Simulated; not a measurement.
# C2H7NOSi: energies of removing a hydrogen from a Python script

Computed with an electronic-structure code, driven from Python. Level of theory: r2SCAN0/6-31G.

## 1. The system

Bond lengths: C1–N2 1.243 Å, N2–C3 1.482 Å, C3–O4 1.335 Å, C3–Si5 1.952 Å, C1–H6 1.136 Å, C1–H7 1.133 Å, C3–H8 1.083 Å, O4–H9 0.922 Å, Si5–H10 1.483 Å, Si5–H11 1.452 Å, Si5–H12 1.523 Å. Angles (14 of 17 angles, heavy atoms first): C1–N2–C3 112.9°, N2–C3–O4 112.0°, N2–C3–Si5 106.1°, O4–C3–Si5 115.1°, N2–C1–H6 125.4°, N2–C1–H7 121.5°, N2–C3–H8 106.9°, O4–C3–H8 112.7°, Si5–C3–H8 103.3°, C3–O4–H9 109.7°, C3–Si5–H10 109.0°, C3–Si5–H11 110.0°, C3–Si5–H12 110.7°, H6–C1–H7 112.6°.

Input file c2h7nosi.xyz:

```xyz
12

C    -0.05230    1.89740    0.92130
N     0.43850    1.03440    0.17290
C    -0.38870   -0.19250    0.08600
O    -1.49340   -0.00010   -0.63760
Si    0.79660   -1.59890   -0.56890
H    -1.06780    1.82920    1.42590
H     0.43060    2.91430    1.04880
H    -0.60370   -0.49990    1.10220
H    -1.29070    0.49560   -1.38810
H     0.08010   -2.89590   -0.51610
H     1.20230   -1.31210   -1.93370
H     2.02550   -1.72650    0.32120
```

## 2. The script

File run_bde.py:

```python
import dft as az


def energy_of(molecule, charge=0, unpaired=0):
    calc = molecule.calculation().basis(gaussian="6-31G").functional("r2scan0").scf(lower_state_search="light")
    if charge:
        calc = calc.charge(charge)
    if unpaired:
        calc = calc.spin("collinear", total=unpaired)
    return calc.run(threads=1).report["free_energy_ev"]

def without(molecule, index):
    rest = az.Crystal.molecule()
    for i, site in enumerate(molecule.cartesian_sites):
        if i != index:
            rest = rest.atom(site.symbol, site.position_ang)
    return rest


def main() -> None:
    geometry = az.Crystal.molecule_from_extxyz("c2h7nosi.xyz")

    whole = energy_of(geometry, 0)
    hydrogen = energy_of(az.Crystal.molecule().atom("H", (0, 0, 0)), 0, 1)
    print(f"E(molecule) = {whole:.5f} eV, E(H) = {hydrogen:.5f} eV")
    for index in [6, 7, 8]:
        radical = energy_of(without(geometry, index), 0, 1)
        print(f"H{index}: homolysis {96.485332 * (radical + hydrogen - whole):.1f} kJ/mol")


if __name__ == "__main__":
    main()
```

## 3. What the engine is handed

The package turns the script's settings into the engine's input (first run):

```yaml
crystal:
  periodic: [false, false, false]
  atoms:
    - { symbol: C, position_ang: [-0.0523, 1.8974, 0.9213] }
    - { symbol: "N", position_ang: [0.4385, 1.0344, 0.1729] }
    - { symbol: C, position_ang: [-0.3887, -0.1925, 0.086] }
    - { symbol: O, position_ang: [-1.4934, -0.0001, -0.6376] }
    - { symbol: Si, position_ang: [0.7966, -1.5989, -0.5689] }
    - { symbol: H, position_ang: [-1.0678, 1.8292, 1.4259] }
    - { symbol: H, position_ang: [0.4306, 2.9143, 1.0488] }
    - { symbol: H, position_ang: [-0.6037, -0.4999, 1.1022] }
    - { symbol: H, position_ang: [-1.2907, 0.4956, -1.3881] }
    - { symbol: H, position_ang: [0.0801, -2.8959, -0.5161] }
    - { symbol: H, position_ang: [1.2023, -1.3121, -1.9337] }
    - { symbol: H, position_ang: [2.0255, -1.7265, 0.3212] }
basis:
  gaussian:
    orbitals: "6-31G"
hamiltonian:
  xc: r2scan0
scf:
  lower_state_search: light
```

## 4. The run

Launch:

```bash
$ python run_bde.py
```

**Question.** How long does this script take on 1 thread of Intel Xeon Platinum 8375C at 2.90GHz (Ice Lake), shared host, and how much memory does it need?

About 26 s, with a peak of 0.3 GiB.
